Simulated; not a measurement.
# HfNbO2: one candidate of a structure search, part 2 of 2

Aim: relax a trial structure of HfNbO2 and see where it ends.

DFT PBE, scalar-relativistic, plane waves, PAW. The steps go on from the part before.

### Step 4. Final relaxation

The end of the coarse run is made exact in the group found at a tolerance of 0.06 Å and reduced to its primitive cell.

The input, input.yaml:

```yaml
crystal:
  lattice:
    - [1.6783537633, 0.968997997, 4.817939087]
    - [-1.6783537633, 0.968997997, 4.817939087]
    - [0.0, -1.937995994, 4.817939087]
  atoms:
    - { symbol: Hf, position: [0.0, 0.0, 0.0] }
    - { symbol: Nb, position: [0.5, 0.5, 0.5] }
    - { symbol: O, position: [0.2581407724, 0.2581407724, 0.2581407724] }
    - { symbol: O, position: [0.7418592276, 0.7418592276, 0.7418592276] }
basis:
  ecutwfc: 420
kpoints:
  mp_grid: { grid: [18, 18, 18] }
hamiltonian:
  xc: pbe
scf:
  occupations: { method: gaussian, width: 0.1 }
output:
  forces: true
  stress: true
  eigenvalues: true
  write_density: true
  write_potential: true
  elf: true
  volumetric_format: npy
relax:
  adjacent_minimum: "off"
  f_tol: 0.01
  max_steps: 80
  cell: { stress_tol: 0.05 }
```

Launch:

```console
$ dft run input.yaml --threads 1 --pin off --max-ram 2560MiB --backend cpu --events-out ev --progress --plain --runs-dir out
```

Output:

```text
Warning: RAYON_NUM_THREADS=1 ignored (pool sized by the plan → 1); use --threads N
basis.fft_grid_basis auto: the FFT boxes are laid along the combinations [[1, -1, 0], [0, 1, 0], [0, -1, 1]] of the cell's own vectors, 3.357, 5.193 and 3.357 Å long. The dense box has 24×36×24 points. Along the cell's own vectors, as sized, it would have 36×36×36, 2.25 times as many. Of the 12 symmetry operations that the crystal satisfies within crystal.symmetry.tolerance (time reversal apart; of a slab, those that keep its plane) the dense box along the cell's own vectors carries 12, and the one as laid loses 8 of those. basis.fft_grid_basis: typed keeps the cell's own vectors: state it where this run's energies or levels are differenced outside the engine with another run's, or held beside a run that keeps those vectors. Those combinations have planes normal to reciprocal vector 3, as the cell's own vectors have. Each planar average written beside output.write_density, output.write_potential has a row for each plane of the box: 24. The volumetric files lie along those combinations, not along the cell's own vectors: a cube or XSF file states them, and fields.json those of NumPy files.
Engine: dft, x86_64-unknown-linux-gnu
Pseudopotentials: kind: paw
Pseudopotential: Hf, paw, valence charge 26, recommended cutoff 420 eV (normal), Hf.paw
Pseudopotential: Nb, paw, valence charge 13, recommended cutoff 420 eV (normal), Nb.paw
Pseudopotential: O, paw, valence charge 6, recommended cutoff 420 eV (normal), O.paw
Functional definition: PBE
  parameter kappa = 0.804
  parameter beta = 0.06672455060314922
  exchange = pbe_x(kappa = kappa, mu = beta*pi^2/3)
  correlation = pbe_c(beta = beta)
Crystal: 4 atoms, lattice volume = 47.013 Å³
Basis set: ecut = 420 eV, 935 PW (Γ), FFT grids on a1−a2, a2, −a2+a3, exchange–correlation on 48×72×48 points (8 copies of the dense FFT grid, shifted against one another)
Bands: 31, of which v1, the nominal top of the filled ones, is band 26 counted from 1 (25 counted from 0)
Symmetry: 12 space group operations
Space group: R-3m (ITA 166), of the structure as read, at distance tolerance 3.6e-5 Å
k-points: 580 of 5832
Non-local potential: Hf, projectors of the file, l = 0: 3, l = 1: 2, l = 2: 2, l = 3: 3
Non-local potential: Nb, projectors of the file, l = 0: 3, l = 1: 2, l = 2: 2, l = 3: 1
Non-local potential: O, projectors of the file, l = 0: 2, l = 1: 2, l = 2: 1
PAW form: soft (Blöchl's): semilocal exchange-correlation on the pseudo side does not see the compensation charge
PAW one-centre angular grid: Hf, 590 points (default); XC on 64 Gauss nodes
PAW one-centre angular grid: Nb, 590 points (default); XC on 64 Gauss nodes
PAW one-centre angular grid: O, 110 points (default); XC on 64 Gauss nodes
Initial density: superposition of atomic densities (neutral atoms: chi_scale 0, normalization atom), corrected by the library's trained network
Initial wavefunctions: pseudopotential atomic-orbital guess
Functional: x = pbe(κ = 0.804, μ = 0.2195149727645171), c = pbe(β = 0.06672455060314922)
SCF iter   1: F=—  HF=-21410.203919 eV  |F-HF|=—  |Δ(HF+E_count)|=         —  Δρ=8.37e-3  dr2=1.40e-2  ethr=1.77e-3  ⟨swp⟩=5.0  Hψ=60208  notcnv=0
preconditioner: auto → Kerker (q_TF=auto, 2.766 Å⁻¹)  [metal: Δε(μ)=0.001 eV  Ē_g=17.819 eV  σ=0.100 eV  W_gap=0.01  n_scr=16 (ndim 8)  ℏωp=37.1 eV  f_vac=0.000  D(μ)=2.13/eV (n_scr^D=22)]
SCF iter   2: F=—  HF=-21410.204070 eV  |F-HF|=—  |Δ(HF+E_count)|=   1.51e-4  Δρ=4.41e-3  dr2=3.64e-3  ethr=2.74e-5  ⟨swp⟩=2.0  Hψ=25539  notcnv=0
SCF iter   3: F=—  HF=-21410.204246 eV  |F-HF|=—  |Δ(HF+E_count)|=   1.75e-4  Δρ=9.65e-4  dr2=2.28e-4  ethr=7.14e-6  ⟨swp⟩=2.1  Hψ=31886  notcnv=0
SCF iter   4: F=—  HF=-21410.204242 eV  |F-HF|=—  |Δ(HF+E_count)|=   3.99e-6  Δρ=3.14e-4  dr2=3.23e-5  ethr=4.48e-7  ⟨swp⟩=2.0  Hψ=32234  notcnv=0
SCF iter   5: F=—  HF=-21410.204228 eV  |F-HF|=—  |Δ(HF+E_count)|=   1.34e-5  Δρ=1.51e-4  dr2=6.01e-6  ethr=6.33e-8  ⟨swp⟩=2.0  Hψ=32324  notcnv=0
SCF iter   6: F=—  HF=-21410.204230 eV  |F-HF|=—  |Δ(HF+E_count)|=   1.34e-6  Δρ=2.77e-5  dr2=2.47e-7  ethr=1.18e-8  ⟨swp⟩=3.0  Hψ=31980  notcnv=0
SCF iter   7: F=-21410.204230 eV  HF=-21410.204230 eV  |F-HF|=3.67e-10  |Δ(HF+E_count)|=   5.61e-8  Δρ=5.24e-6  dr2=1.07e-8  ethr=1.96e-10  ⟨swp⟩=9.0  Hψ=108778  notcnv=0
SCF 1 converged in 7 iterations: F = -21410.204230 eV  dr2 = 1.07e-8
relax step   1: F+E_penalty+E_count = -21410.20422984 eV  Δ(F+E_penalty+E_count) = +0.000e0 eV  max|allowed force component| = 4.168e-2 eV/Å  Δτ_max = 0.0000 Å  P = -0.031 GPa  Ω = 47.013 Å³  (7 SCF iters, dr2 threshold 1.00e-7 eV, accepted)
Crystal: 4 atoms, lattice volume = 47.029 Å³
Initial density: handed on by an earlier stage of this run
Initial wavefunctions: those handed on with the density
iter 1 solved again at ethr=1.02e-6 eV; its pass at ethr=3.10e-3 eV (dr2=5.20e-4 eV) is discarded
SCF iter   1: F=—  HF=-21410.204529 eV  |F-HF|=—  |Δ(HF+E_count)|=         —  Δρ=9.06e-4  dr2=5.42e-4  ethr=1.02e-6  ⟨swp⟩=2.1  Hψ=89731  notcnv=0
preconditioner: auto → Kerker (q_TF=auto, 2.765 Å⁻¹)  [metal: Δε(μ)=0.006 eV  Ē_g=17.827 eV  σ=0.100 eV  W_gap=0.04  n_scr=16 (ndim 8)  ℏωp=37.1 eV  f_vac=0.000  D(μ)=2.14/eV (n_scr^D=22)]
SCF iter   2: F=—  HF=-21410.204482 eV  |F-HF|=—  |Δ(HF+E_count)|=   4.74e-5  Δρ=5.34e-4  dr2=2.07e-4  ethr=1.02e-6  ⟨swp⟩=1.1  Hψ=18062  notcnv=0
SCF iter   3: F=—  HF=-21410.204462 eV  |F-HF|=—  |Δ(HF+E_count)|=   1.96e-5  Δρ=9.21e-5  dr2=7.45e-6  ethr=4.06e-7  ⟨swp⟩=2.7  Hψ=26872  notcnv=0
SCF iter   4: F=—  HF=-21410.204460 eV  |F-HF|=—  |Δ(HF+E_count)|=   2.57e-6  Δρ=5.93e-5  dr2=1.34e-6  ethr=1.46e-8  ⟨swp⟩=2.0  Hψ=32057  notcnv=0
iter 5 did not close the SCF: its close was put off for the readings that it lacked (scf_convergence_deferred on its scf_iter line)
SCF iter   5: F=-21410.204459 eV  HF=-21410.204459 eV  |F-HF|=1.16e-8  |Δ(HF+E_count)|=   3.48e-7  Δρ=2.19e-5  dr2=1.27e-7  ethr=2.64e-9  ⟨swp⟩=2.1  Hψ=27817  notcnv=0
SCF iter   6: F=-21410.204460 eV  HF=-21410.204460 eV  |F-HF|=2.76e-9  |Δ(HF+E_count)|=   2.54e-8  Δρ=3.86e-6  dr2=7.73e-9  ethr=2.50e-10  ⟨swp⟩=5.1  Hψ=111398  notcnv=0
SCF 2 converged in 6 iterations: F = -21410.204460 eV  dr2 = 7.73e-9
relax step   2: F+E_penalty+E_count = -21410.20445951 eV  Δ(F+E_penalty+E_count) = -2.297e-4 eV  max|allowed force component| = 1.312e-2 eV/Å  Δτ_max = 0.0037 Å  P = -0.107 GPa  Ω = 47.029 Å³  energy of the carried Pulay correction = -5.412e-5 eV  (6 SCF iters, dr2 threshold 3.69e-7 eV, accepted)
Crystal: 4 atoms, lattice volume = 46.942 Å³
iter 1 solved again at ethr=1.17e-6 eV; its pass at ethr=3.10e-3 eV (dr2=5.98e-4 eV) is discarded
SCF iter   1: F=—  HF=-21410.205017 eV  |F-HF|=—  |Δ(HF+E_count)|=         —  Δρ=7.05e-4  dr2=6.16e-4  ethr=1.17e-6  ⟨swp⟩=2.1  Hψ=87853  notcnv=0
preconditioner: auto → Kerker (q_TF=auto, 2.766 Å⁻¹)  [metal: Δε(μ)=0.002 eV  Ē_g=17.833 eV  σ=0.100 eV  W_gap=0.01  n_scr=16 (ndim 8)  ℏωp=37.2 eV  f_vac=0.000  D(μ)=2.14/eV (n_scr^D=22)]
SCF iter   2: F=—  HF=-21410.204961 eV  |F-HF|=—  |Δ(HF+E_count)|=   5.60e-5  Δρ=4.03e-4  dr2=2.24e-4  ethr=1.17e-6  ⟨swp⟩=1.1  Hψ=18052  notcnv=0
SCF iter   3: F=—  HF=-21410.204941 eV  |F-HF|=—  |Δ(HF+E_count)|=   1.92e-5  Δρ=8.41e-5  dr2=8.23e-6  ethr=4.40e-7  ⟨swp⟩=2.0  Hψ=22884  notcnv=0
SCF iter   4: F=—  HF=-21410.204939 eV  |F-HF|=—  |Δ(HF+E_count)|=   2.84e-6  Δρ=5.67e-5  dr2=1.80e-6  ethr=1.61e-8  ⟨swp⟩=2.0  Hψ=32316  notcnv=0
iter 5 did not close the SCF: its close was put off for the readings that it lacked (scf_convergence_deferred on its scf_iter line)
SCF iter   5: F=-21410.204938 eV  HF=-21410.204938 eV  |F-HF|=5.76e-8  |Δ(HF+E_count)|=   5.78e-7  Δρ=1.99e-5  dr2=1.46e-7  ethr=3.54e-9  ⟨swp⟩=2.0  Hψ=27035  notcnv=0
SCF iter   6: F=-21410.204938 eV  HF=-21410.204938 eV  |F-HF|=1.39e-8  |Δ(HF+E_count)|=   4.94e-9  Δρ=5.24e-6  dr2=2.15e-8  ethr=2.86e-10  ⟨swp⟩=5.5  Hψ=104638  notcnv=0
SCF 3 converged in 6 iterations: F = -21410.204938 eV  dr2 = 2.15e-8
relax step   3: F+E_penalty+E_count = -21410.20493792 eV  Δ(F+E_penalty+E_count) = -4.784e-4 eV  max|allowed force component| = 1.279e-2 eV/Å  Δτ_max = 0.0017 Å  P = +0.193 GPa  Ω = 46.942 Å³  energy of the carried Pulay correction = +2.488e-4 eV  (6 SCF iters, dr2 threshold 4.00e-7 eV, accepted)
[... 11 lines left out ...]
relax step   4: F+E_penalty+E_count = -21410.20482410 eV  Δ(F+E_penalty+E_count) = +1.138e-4 eV  max|allowed force component| = 7.569e-3 eV/Å  Δτ_max = 0.0029 Å  P = -0.096 GPa  Ω = 46.983 Å³  energy of the carried Pulay correction = +1.041e-4 eV  (6 SCF iters, dr2 threshold 1.26e-7 eV, accepted)
[... 11 lines left out ...]
relax step   5: F+E_penalty+E_count = -21410.20488215 eV  Δ(F+E_penalty+E_count) = -5.805e-5 eV  max|allowed force component| = 1.080e-4 eV/Å  Δτ_max = 0.0011 Å  P = -0.001 GPa  Ω = 46.971 Å³  energy of the carried Pulay correction = +1.485e-4 eV  (6 SCF iters, dr2 threshold 3.07e-8 eV, accepted)
Initial wavefunctions: pseudopotential atomic-orbital guess (no wavefunctions were taken with the density)
iter 1 solved again at ethr=3.88e-8 eV; its pass at ethr=3.10e-3 eV (dr2=1.98e-5 eV) is discarded
SCF iter   1: F=—  HF=-21410.204743 eV  |F-HF|=—  |Δ(HF+E_count)|=         —  Δρ=1.73e-5  dr2=1.80e-8  ethr=3.88e-8  ⟨swp⟩=3.0  Hψ=110576  notcnv=0
preconditioner: auto → Kerker (q_TF=auto, 2.766 Å⁻¹)  [metal: Δε(μ)=0.004 eV  Ē_g=17.827 eV  σ=0.100 eV  W_gap=0.02  n_scr=16 (ndim 8)  ℏωp=37.1 eV  f_vac=0.000  D(μ)=2.15/eV (n_scr^D=22)]
SCF iter   2: F=—  HF=-21410.204761 eV  |F-HF|=—  |Δ(HF+E_count)|=   1.77e-5  Δρ=9.15e-6  dr2=5.52e-9  ethr=3.52e-11  ⟨swp⟩=2.0  Hψ=32943  notcnv=0
SCF iter   3: F=—  HF=-21410.204761 eV  |F-HF|=—  |Δ(HF+E_count)|=   1.63e-8  Δρ=2.29e-6  dr2=4.63e-10  ethr=1.08e-11  ⟨swp⟩=2.0  Hψ=28103  notcnv=0
SCF iter   4: F=—  HF=-21410.204761 eV  |F-HF|=—  |Δ(HF+E_count)|=  8.26e-10  Δρ=4.09e-7  dr2=7.19e-11  ethr=1.00e-12  ⟨swp⟩=2.0  Hψ=32808  notcnv=0
iter 5 did not close the SCF: its close was put off for the readings that it lacked (scf_convergence_deferred on its scf_iter line)
SCF iter   5: F=-21410.204761 eV  HF=-21410.204761 eV  |F-HF|=1.46e-11  |Δ(HF+E_count)|=  7.28e-12  Δρ=2.27e-7  dr2=2.62e-11  ethr=1.00e-12  ⟨swp⟩=1.0  Hψ=17980  notcnv=0
iter 6 did not close the SCF: its close was put off for the readings that it lacked (scf_convergence_deferred on its scf_iter line)
SCF iter   6: F=-21410.204761 eV  HF=-21410.204761 eV  |F-HF|=0.00e0  |Δ(HF+E_count)|=  7.28e-12  Δρ=4.10e-8  dr2=9.73e-13  ethr=1.00e-12  ⟨swp⟩=1.0  Hψ=17980  notcnv=0
iter 7 did not close the SCF: its close was put off for the readings that it lacked (scf_convergence_deferred on its scf_iter line)
SCF iter   7: F=-21410.204761 eV  HF=-21410.204761 eV  |F-HF|=7.28e-12  |Δ(HF+E_count)|=  7.28e-12  Δρ=9.50e-9  dr2=6.45e-14  ethr=1.00e-12  ⟨swp⟩=1.0  Hψ=17980  notcnv=0
iter 8 did not close the SCF: its close was put off for the readings that it lacked (scf_convergence_deferred on its scf_iter line)
SCF iter   8: F=-21410.204761 eV  HF=-21410.204761 eV  |F-HF|=3.64e-12  |Δ(HF+E_count)|=    0.00e0  Δρ=3.15e-9  dr2=6.74e-15  ethr=1.00e-12  ⟨swp⟩=1.0  Hψ=17980  notcnv=0
SCF iter   9: F=-21410.204761 eV  HF=-21410.204761 eV  |F-HF|=3.64e-12  |Δ(HF+E_count)|=  7.28e-12  Δρ=7.71e-10  dr2=2.75e-16  ethr=1.00e-12  ⟨swp⟩=2.1  Hψ=50890  notcnv=0
SCF 6 converged in 9 iterations: F = -21410.204761 eV  dr2 = 2.75e-16
relax step   6: F+E_penalty+E_count = -21410.20476067 eV  Δ(F+E_penalty+E_count) = +1.215e-4 eV  max|allowed force component| = 2.358e-5 eV/Å  Δτ_max = 0.0000 Å  P = -0.007 GPa  Ω = 46.971 Å³  stress off target by 1.37e-2 GPa  SCF on the basis re-selected at this cell (its energy is not comparable with the rows above)  (9 SCF iters)
basis re-selected at this cell: Δ(F+E_penalty+E_count) = +1.215e-4 eV, ΔP = -0.006 GPa vs the last step (what re-selecting the basis moved, of the pressure what is left beyond the Pulay correction that the steps carried, after the strain that the cell walked since its last selection, with what the two solves' SCF thresholds leave and, on support functions, any second-order correction that the steps lacked; it is no measure of the basis error at this ecutwfc). This SCF's stress stands 1.37e-2 GPa from its target on what of the cell is left free (relax.cell.stress_tol is 5.00e-2 GPa) and its largest allowed force component is 2.36e-5 eV/Å (relax.f_tol is 1.00e-2 eV/Å): within both
SCF converged after 9 iterations
Free energy (F): -21410.204761 eV
Harris-Foulkes:  -21410.204761 eV  (|F-HF|=3.64e-12)
Internal energy: -21410.194020 eV  (E = F + TS)
E sigma→0 (E₀):  -21410.199391 eV
Entropy (-TS):   -0.010740 eV (-2.685 meV/atom)
Fermi energy:    21.268950 eV
--- Per-component energies (eV) ---
  E_band       = 87.754255
  E_kinetic    = 1172.087720
  E_local      = -6433.864197  (includes V_loc(G=0)·N_el)
  E_nonlocal   = -1026.084643
  E_hartree    = 2898.759983
  E_xc         = -623.433824
  E_vxc        = -668.353896  (∫ρ·V_xc dr)
  E_paw        = -10316.685180  (= ΣΔE_a)
  E_vpaw       = 1246.444384  (= ΣTr[D̂ρ^β])
  E_aug_tail   = 0.004921  (compensation charges beyond the density's cutoff)
  E_ewald      = -7080.978799
  E_smearing   = -0.010740  (= −TS)
  E_closure    = -0.000000  (closes the sum)
  Σ components = -21410.204761   (vs F -21410.204761, Δ=0.00e0)
--- Forces (eV/Å), atoms counted from 1 ---
  atom   1  Hf     0.00000000     0.00000000     0.00000000
  atom   2  Nb    -0.00000000    -0.00000000     0.00000000
  atom   3  O     -0.00000000     0.00000000    -0.00002358
  atom   4  O      0.00000000    -0.00000000     0.00002358
  max |Σ_I F_I| component: 2.31e-18 eV/Å
--- Stress (GPa, compression-positive) ---
       -0.013750       0.000000       0.000000
        0.000000      -0.013750      -0.000000
        0.000000      -0.000000       0.007902
  P = ⅓ Tr σ = -0.0065 GPa (-0.065 kbar)
--- Band table (eV; the first three rows and the last of 580) ---
  k-point 0: bands = ["-42.1952", "-34.7420", "-11.4818", "-10.8563", "-10.8563", "-10.6880", "-10.6880", "-10.4415", "-0.9095", "0.5760", "7.8694", "7.8694", "7.8960", "7.9424", "7.9424", "7.9448", "7.9483", "11.5104", "12.6142", "12.6142", "15.2906", "15.2906", "15.6129", "19.2536", "19.2536", "19.5289", "20.8384", "21.8579", "21.8579", "23.3666", "24.0034"]
  k-point 1: bands = ["-42.1945", "-34.7410", "-11.4706", "-10.8703", "-10.8585", "-10.7054", "-10.6917", "-10.4469", "-0.8696", "0.5484", "7.8699", "7.8706", "7.8962", "7.9411", "7.9421", "7.9430", "7.9474", "11.5709", "12.6429", "12.6725", "15.0873", "15.2364", "15.5394", "19.2710", "19.3619", "19.6948", "20.8653", "21.9026", "22.0056", "23.3499", "23.5619"]
  k-point 2: bands = ["-42.1925", "-34.7380", "-11.4376", "-10.9118", "-10.8649", "-10.7535", "-10.7023", "-10.4630", "-0.7574", "0.4729", "7.8718", "7.8740", "7.8970", "7.9373", "7.9377", "7.9417", "7.9453", "11.7360", "12.7257", "12.8393", "14.5879", "15.0923", "15.3621", "19.2849", "19.6644", "20.0962", "20.9419", "22.0337", "22.3551", "23.0109", "23.3506"]
  k-point 579: bands = ["-42.1950", "-34.7428", "-11.0390", "-10.9436", "-10.8148", "-10.8148", "-10.7311", "-10.7311", "-0.4241", "0.1401", "7.8631", "7.8631", "7.8756", "7.9313", "7.9399", "7.9399", "7.9448", "13.0339", "13.3053", "13.3053", "13.5697", "14.1745", "14.1745", "19.7731", "20.5979", "20.5979", "21.0289", "21.7225", "21.7225", "22.9858", "23.1456"]
--- Relaxed structure (5 steps of the walk, 5 accepted, 1 SCFs on fresh bases) ---
  F+E_penalty+E_count = -21410.20476067 eV   max|allowed force component| = 2.358e-5 eV/Å   (the final SCF, on the basis selected at the relaxed cell)
  cell:  # Å, volume = 46.9708 Å³
    - [1.6759937707666899, 0.9676354547122838, 4.827167451816951]
    - [-1.6759937707666899, 0.9676354547122838, 4.827167451816951]
    - [9.622012567664805e-35, -1.9352709094245684, 4.827167451816951]
  atoms:
    - { symbol: Hf, position: [-3.0004590563378786e-20, -3.000459056337881e-20, -3.0004590563378696e-20] }
    - { symbol: Nb, position: [0.5, 0.5, 0.5] }
    - { symbol: O, position: [0.2576426077821716, 0.2576426077821716, 0.2576426077821715] }
    - { symbol: O, position: [0.7423573922178286, 0.7423573922178286, 0.7423573922178285] }
```

Wall time 9.7 min (1 thread of AMD EPYC (Zen 3), shared host); peak memory 0.91 GiB.

Relaxation path:

```csv
step,energy from step 1 (eV/cell),largest force component (eV/Å),pressure (GPa),volume (Å³)
1,0.0000,0.0417,-0.03,47.01
2,-0.0002,0.0131,-0.11,47.03
3,-0.0007,0.0128,0.19,46.94
4,-0.0006,0.0076,-0.10,46.98
5,-0.0007,0.0001,0.00,46.97
6,-0.0005,0.0000,-0.01,46.97
```

Step 1 is the start. Step 6 repeats the geometry before it on a plane-wave basis chosen anew for that cell, so its energy need not be comparable with the rows above.

Lengths and angles in the start's conventional setting:

|  | before | after | change |
| --- | --- | --- | --- |
| a (Å) | 3.357 | 3.352 | -0.1 % |
| b (Å) | 3.357 | 3.352 | -0.1 % |
| c (Å) | 14.454 | 14.482 | +0.2 % |
| volume (Å³/atom) | 11.75 | 11.74 | -0.1 % |
| shortest distance (Å) | 2.222 | 2.224 | +0.1 % |
| space group (0.01 Å) | R-3m | R-3m | same |

The run keeps the 12 symmetry operations of the start, so it could not have lowered the symmetry.

Axes a, b and c in the maps are those of this run's conventional cell (a, b, c = 3.352, 3.352, 14.482 Å).

Density in a lattice plane of the grid's cell (edges 3.35 and 14.48 Å, at 0.000 of the third edge), which holds Hf and Nb and O.

Values in e/Å³, 12 rows by 6 columns:
```
 0.31  0.23  0.28  0.42  0.28  0.23
 0.17  0.18  0.36  0.70  0.36  0.18
 7.21  2.18  0.28  0.21  0.28  2.17
 0.28  0.22  0.35  0.80  0.35  0.22
 0.37  0.25  0.28  0.42  0.28  0.25
 4.26  3.95  0.36  0.15  0.36  3.95
 0.37  0.25  0.28  0.42  0.28  0.25
 0.28  0.22  0.35  0.80  0.35  0.22
 7.21  2.17  0.28  0.21  0.28  2.18
 0.17  0.18  0.36  0.70  0.36  0.18
 0.31  0.23  0.28  0.42  0.28  0.23
35.44  9.29  0.35  0.16  0.35  9.29
```
Columns run along the first of these edges and rows up along the second, over one cell in 6 and 12 even steps from the bottom left corner. Atoms in the plane (fractional): Hf at (0.00, 0.00), Nb at (0.00, 0.50), O at (0.00, 0.26), O at (1.00, 0.74).

ELF in the same plane.

Values, 12 rows by 6 columns:
```
0.22 0.15 0.24 0.41 0.24 0.15
0.18 0.14 0.20 0.41 0.20 0.14
0.34 0.82 0.24 0.21 0.24 0.81
0.35 0.16 0.12 0.27 0.11 0.17
0.38 0.19 0.24 0.40 0.24 0.19
0.06 0.80 0.20 0.14 0.20 0.80
0.38 0.19 0.24 0.40 0.24 0.19
0.35 0.17 0.11 0.27 0.12 0.16
0.34 0.81 0.24 0.21 0.24 0.82
0.18 0.14 0.20 0.41 0.20 0.14
0.22 0.15 0.24 0.41 0.24 0.15
0.75 0.83 0.12 0.09 0.12 0.83
```
Columns run along the first of these edges and rows up along the second, over one cell in 6 and 12 even steps from the bottom left corner. Atoms in the plane (fractional): Hf at (0.00, 0.00), Nb at (0.00, 0.50), O at (0.00, 0.26), O at (1.00, 0.74).

Both are smooth fields of the valence electrons: close to the nuclei they are not physical.

Outside the cores ELF peaks at 0.82 in the shell around O, 0.6 Å from O.

### Step 5. Results

What follows sums up all 2 parts. Changes of volume or cell count from the first structure of part 1.

```
                                                              quantity                                                                        value
                                symmetry at the end (tolerance 0.05 Å)                                                   space group R-3m (No. 166)
                                                     conventional cell  a = 3.352 Å, b = 3.352 Å, c = 14.482 Å, α = 90.00°, β = 90.00°, γ = 120.00°
                                                                volume                                                                11.74 Å³/atom
energy over the elements (uncorrected; H, N, O, F and Cl as molecules)                                                                -1.65 eV/atom
                                                       gap on the mesh                                                                 none (metal)
```

What this shows: The space group R-3m (No. 166) is kept, and the volume per atom shrinks by 8.4 % from the first guess. A negative formation energy is needed for stability but isn't enough; other structures and compounds were not set against it here. No finished test with a distortion of lower symmetry is shown, so the end may be a saddle point. The runs treat Hf without spin-orbit coupling. Some metallic runs here have no spin polarisation while others do; where cell and settings agree, the difference is what magnetism gains. Other magnetic orders were not searched.
